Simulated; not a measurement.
# MoPd: a trial structure relaxed, part 2 of 2

Where does this trial cell of MoPd go when cell and atoms are let free?

DFT PBE, scalar-relativistic, plane waves, PAW. The steps go on from the part before.

## 4. Spin check on a coarse mesh

Contents of input.yaml:

```yaml
crystal:
  lattice:
    - [0.0, 2.6057146584, 2.6057146584]
    - [2.6057146584, 0.0, 2.6057146584]
    - [2.6057146584, 2.6057146584, 0.0]
  atoms:
    - { symbol: Mo, position: [0.5, 0.5, 0.5], spin: 1.0 }
    - { symbol: Pd, position: [0.0, 0.0, 0.0], spin: 1.0 }
basis:
  ecutwfc: 420
kpoints:
  mp_grid: { grid: [6, 6, 6] }
hamiltonian:
  xc: pbe
scf:
  occupations: { method: gaussian, width: 0.1 }
  lower_state_search: "off"
output:
  forces: true
  stress: true
  eigenvalues: true
  populations: true
magnetization:
  spin_polarized: true
```

Command:

```
> dft run input.yaml --threads 1 --pin off --max-ram 2560MiB --backend cpu --events-out ev --progress --plain --runs-dir out
```

Standard output (excerpt; [...] marks lines left out):

```text
[...]
SCF converged after 23 iterations
Magnetization: -0.0000 μB (16.0000 up, 16.0000 down)
Absolute magnetization: 0.0000 μB (∫|ρ↑−ρ↓|, with the PAW one-centre terms)
Spin contamination: 0.0000 ħ² per cell (⟨S²⟩ above its minimum at these occupations)
Per-site moments (μB) at R_I (Å): [(-6.479678275063677e-6, 1.0748572965900003), (-5.5519758864663825e-8, 1.0748572965900003)]
Free energy (F): -11926.670237 eV
[...]
E sigma→0 (E₀):  -11926.661440 eV
Entropy (-TS):   -0.017595 eV (-8.797 meV/atom)
Fermi energy:    17.523998 eV
[...]
--- Forces (eV/Å), atoms counted from 1 ---
  atom   1  Mo     0.00000000    -0.00000000    -0.00000000
  atom   2  Pd    -0.00000000     0.00000000    -0.00000000
[...]
--- Stress (GPa, compression-positive) ---
        0.090116       0.000000       0.000000
        0.000000       0.090116       0.000000
       -0.000000      -0.000000       0.090116
  P = ⅓ Tr σ = 0.0901 GPa (0.901 kbar)
--- Band table (eV; the first three rows and the last of 32) ---
  k-point 0 ↑: bands = ["-67.7668", "-43.9559", "-33.4901", "-33.4901", "-33.4901", "-17.9663", "-17.9663", "-17.9663", "10.6017", "12.1355", "12.1355", "12.7076", "12.7076", "12.7076", "18.5940", "18.5940", "18.5940", "20.3540", "20.3540", "26.2745", "28.1626"]
[...]
--- Löwdin populations: 2 sites ---
  site symbol       q [e]    m [muB]
     0     Mo     14.5219    -0.0000
     1     Pd     17.0294    -0.0000
  spilling = 0.014024 (of n_electrons = 32.000000)
```

Run time: 2.1 s. Hardware: 1 thread of Intel Xeon 6975P-C (Granite Rapids), shared host; peak memory 0.35 GiB.

By site:

| atom | Löwdin electrons |
| --- | --- |
| Mo1 | 14.52 |
| Pd2 | 17.03 |

The Löwdin counts miss 0.45 of the 32 electrons, which the atomic orbitals do not span, so they are no charges.

The same cell is solved with trial moments on Mo and Pd. The largest site moment that stays is 0.00 μB and the cell's total 0.00 μB. The workflow keeps spin only above 0.25 μB on a site, so the next run goes without spin.

## 5. Relaxation on the finer mesh

The end of the coarse run is made exact in the group found at a tolerance of 0.06 Å and reduced to its primitive cell.

Contents of input.yaml:

```yaml
crystal:
  lattice:
    - [0.0, 2.6057146584, 2.6057146584]
    - [2.6057146584, 0.0, 2.6057146584]
    - [2.6057146584, 2.6057146584, 0.0]
  atoms:
    - { symbol: Mo, position: [0.5, 0.5, 0.5] }
    - { symbol: Pd, position: [0.0, 0.0, 0.0] }
basis:
  ecutwfc: 420
kpoints:
  mp_grid: { grid: [18, 18, 18] }
hamiltonian:
  xc: pbe
scf:
  occupations: { method: gaussian, width: 0.1 }
output:
  forces: true
  stress: true
  eigenvalues: true
relax:
  adjacent_minimum: "off"
  f_tol: 0.01
  max_steps: 80
  cell: { stress_tol: 0.05 }
```

Command:

```
> dft run input.yaml --threads 1 --pin off --max-ram 2560MiB --backend cpu --events-out ev --progress --plain --runs-dir out
```

Standard output (excerpt; [...] marks lines left out):

```text
Warning: RAYON_NUM_THREADS=1 ignored (pool sized by the plan → 1); use --threads N
[...]
Pseudopotentials: kind: paw
Pseudopotential: Mo, paw, valence charge 14, recommended cutoff 420 eV (normal), Mo.paw
Pseudopotential: Pd, paw, valence charge 18, recommended cutoff 420 eV (normal), Pd.paw
Functional definition: PBE
[...]
Crystal: 2 atoms, lattice volume = 35.384 Å³
Basis set: ecut = 420 eV, 701 PW (Γ), exchange–correlation on 50×50×50 points (8 copies of the dense FFT grid, shifted against one another)
Bands: 20, of which v1, the nominal top of the filled ones, is band 16 counted from 1 (15 counted from 0)
Symmetry: 48 space group operations
Space group: Fm-3m (ITA 225), of the structure as read, at distance tolerance 3.3e-5 Å
k-points: 195 of 5832
[...]
SCF iter   1: F=—  HF=-11926.690594 eV  |F-HF|=—  |Δ(HF+E_count)|=         —  Δρ=1.15e-2  dr2=6.66e-2  ethr=1.77e-3  ⟨swp⟩=5.0  Hψ=17200  notcnv=0
[...]
       -0.000295       0.000000       0.000000
        0.000000      -0.000295      -0.000000
        0.000000      -0.000000      -0.000295
  P = ⅓ Tr σ = -0.0003 GPa (-0.003 kbar)
--- Band table (eV; the first three rows and the last of 195) ---
  k-point 0: bands = ["-67.8284", "-43.9557", "-33.5478", "-33.5478", "-33.5478", "-17.9665", "-17.9665", "-17.9665", "10.5849", "12.1126", "12.1126", "12.6767", "12.6767", "12.6767", "18.5706", "18.5706", "18.5706", "20.3314", "20.3314", "26.2517"]
[...]
--- Relaxed structure (3 steps of the walk, 3 accepted, 1 SCFs on fresh bases) ---
  F+E_penalty+E_count = -11926.68089196 eV   max|allowed force component| = 1.979e-29 eV/Å   (the final SCF, on the basis selected at the relaxed cell)
  cell:  # Å, volume = 35.4184 Å³
    - [-4.33106622796125e-34, 2.606552201473486, 2.606552201473486]
    - [2.606552201473486, 6.36921504111949e-35, 2.606552201473486]
    - [2.606552201473486, 2.606552201473486, -5.764139612213135e-34]
  atoms:
    - { symbol: Mo, position: [0.5, 0.5, 0.5] }
    - { symbol: Pd, position: [4.811964490868232e-37, -1.4435893474642375e-37, -4.81196449086123e-37] }
```

Wall time 15 s (1 thread of Intel Xeon 6975P-C (Granite Rapids), shared host); peak memory 0.45 GiB.

Step by step:

| step | E - E(step 1) (eV/cell) | largest force component (eV/Å) | pressure (GPa) | volume (Å³) |
| --- | --- | --- | --- | --- |
| 1 | 0.0000 | 0.0000 | 0.16 | 35.38 |
| 2 | 0.0000 | 0.0000 | -0.15 | 35.45 |
| 3 | 0.0000 | 0.0000 | 0.00 | 35.42 |
| 4 | 0.0000 | 0.0000 | 0.00 | 35.42 |

Step 1 is the start. Step 4 repeats the geometry before it on a plane-wave basis chosen anew for that cell, so its energy need not be comparable with the rows above.

Lengths and angles in the start's conventional setting:

|  | before | after | change |
| --- | --- | --- | --- |
| a (Å) | 5.211 | 5.213 | 0.0 % |
| b (Å) | 5.211 | 5.213 | 0.0 % |
| c (Å) | 5.211 | 5.213 | 0.0 % |
| volume (Å³/atom) | 17.69 | 17.71 | +0.1 % |
| shortest distance (Å) | 2.606 | 2.607 | 0.0 % |
| space group (0.01 Å) | Fm-3m | Fm-3m | same |

Forces and stress were held to the start's 48 operations: a distortion of lower symmetry was not tested.

## 6. Changing settings: ecutwfc 700 eV, mp_grid.shift [0.5, 0.5, 0.5], n_extra_bands 16

Contents of input.yaml:

```yaml
crystal:
  lattice:
    - [0.0, 2.6065522015, 2.6065522015]
    - [2.6065522015, 0.0, 2.6065522015]
    - [2.6065522015, 2.6065522015, 0.0]
  atoms:
    - { symbol: Mo, position: [0.5, 0.5, 0.5] }
    - { symbol: Pd, position: [0.0, 0.0, 0.0] }
basis:
  ecutwfc: "700 eV"
kpoints:
  mp_grid: { grid: [18, 18, 18], shift: [0.5, 0.5, 0.5] }
hamiltonian:
  xc: pbe
scf:
  occupations: { method: gaussian, width: 0.1 }
  n_extra_bands: 16
output:
  forces: true
  eigenvalues: true
  stress: true
```

Command:

```
> dft run input.yaml --threads 1 --pin off --max-ram 2560MiB --backend cpu --events-out ev --progress --plain --runs-dir out
```

Standard output (excerpt; [...] marks lines left out):

```text
Warning: crystal.symmetry: narrowed to the stabiliser of the k-point mesh — unitary ops 48 → 12; excluded 36 operations that carry a point of the 18×18×18 mesh (shift [0.5, 0.5, 0.5]) off the mesh (the run samples exactly the mesh kpoints.mp_grid names, as under crystal.symmetry.detect: [...]
Warning: RAYON_NUM_THREADS=1 ignored (pool sized by the plan → 1); use --threads N
scf.n_extra_bands = 16 over 16 filled bands (N_el = 32.0): the run solves 32 bands
[...]
Pseudopotentials: kind: paw
Pseudopotential: Mo, paw, valence charge 14, recommended cutoff 420 eV (normal), Mo.paw
Pseudopotential: Pd, paw, valence charge 18, recommended cutoff 420 eV (normal), Pd.paw
Functional definition: PBE
[...]
Crystal: 2 atoms, lattice volume = 35.418 Å³
Basis set: ecut = 700 eV, 1459 PW (Γ), exchange–correlation on 64×64×64 points (8 copies of the dense FFT grid, shifted against one another)
Bands: 32, of which v1, the nominal top of the filled ones, is band 16 counted from 1 (15 counted from 0)
Symmetry: 12 space group operations
k-points: 570 of 5832
[...]
SCF iter   1: F=—  HF=-11926.695607 eV  |F-HF|=—  |Δ(HF+E_count)|=         —  Δρ=1.13e-2  dr2=6.53e-2  ethr=1.77e-3  ⟨swp⟩=5.0  Hψ=84525  notcnv=0  defer=2729
[...]
SCF iter   7: F=-11926.685302 eV  HF=-11926.685302 eV  |F-HF|=5.82e-11  |Δ(HF+E_count)|=   1.50e-9  Δρ=3.23e-6  dr2=3.23e-9  ethr=3.13e-10  ⟨swp⟩=9.2  Hψ=84879  notcnv=0
[...]
SCF converged after 7 iterations
Free energy (F): -11926.685302 eV
[...]
E sigma→0 (E₀):  -11926.676728 eV
Entropy (-TS):   -0.017147 eV (-8.573 meV/atom)
Fermi energy:    17.510081 eV
[...]
--- Forces (eV/Å), atoms counted from 1 ---
  atom   1  Mo     0.00000000     0.00000000     0.00000000
  atom   2  Pd    -0.00000000    -0.00000000    -0.00000000
[...]
--- Stress (GPa, compression-positive) ---
       -0.019742       0.002566       0.002566
        0.002566      -0.019742       0.002566
        0.002566       0.002566      -0.019742
  P = ⅓ Tr σ = -0.0197 GPa (-0.197 kbar)
--- Band table (eV; the first three rows and the last of 570) ---
[...]
```

It took 24 s on 1 thread of Intel Xeon 6975P-C (Granite Rapids), shared host; peak memory 1.2 GiB.

| run | ending | energy change | pressure (GPa) | gap (eV) | force (eV/Å) | cycles | time |
| --- | --- | --- | --- | --- | --- | --- | --- |
| step 5 | converged | 0 | 0.0 | 0.00 | 0.00 | - | 15 s |
| variant | converged | -2.2 meV/atom | 0.0 | 0.00 | 0.00 | 7 | 24 s |

Changing the cutoff, k-point mesh and band count moves the energy by -2.2 meV/atom. More than one kind of setting changed, and this run alone doesn't tell their shares apart.

## 7. What came out

This closing draws on all 2 parts. Changes of volume or cell count from the first structure of part 1.

```
                              quantity                                                                      value
symmetry at the end (tolerance 0.05 Å)                                                space group Fm-3m (No. 225)
                     conventional cell  a = 5.213 Å, b = 5.213 Å, c = 5.213 Å, α = 90.00°, β = 90.00°, γ = 90.00°
                                volume                                                              17.71 Å³/atom
              energy over the elements                                                              +1.10 eV/atom
                       gap on the mesh                                                               none (metal)
```

In words: The space group Fm-3m (No. 225) is kept, and the volume per atom grows by 17.4 % from the first guess. With a positive formation energy it can't be a ground state. No finished test with a distortion of lower symmetry is shown, so the end may be a saddle point. Other magnetic orders were not searched.
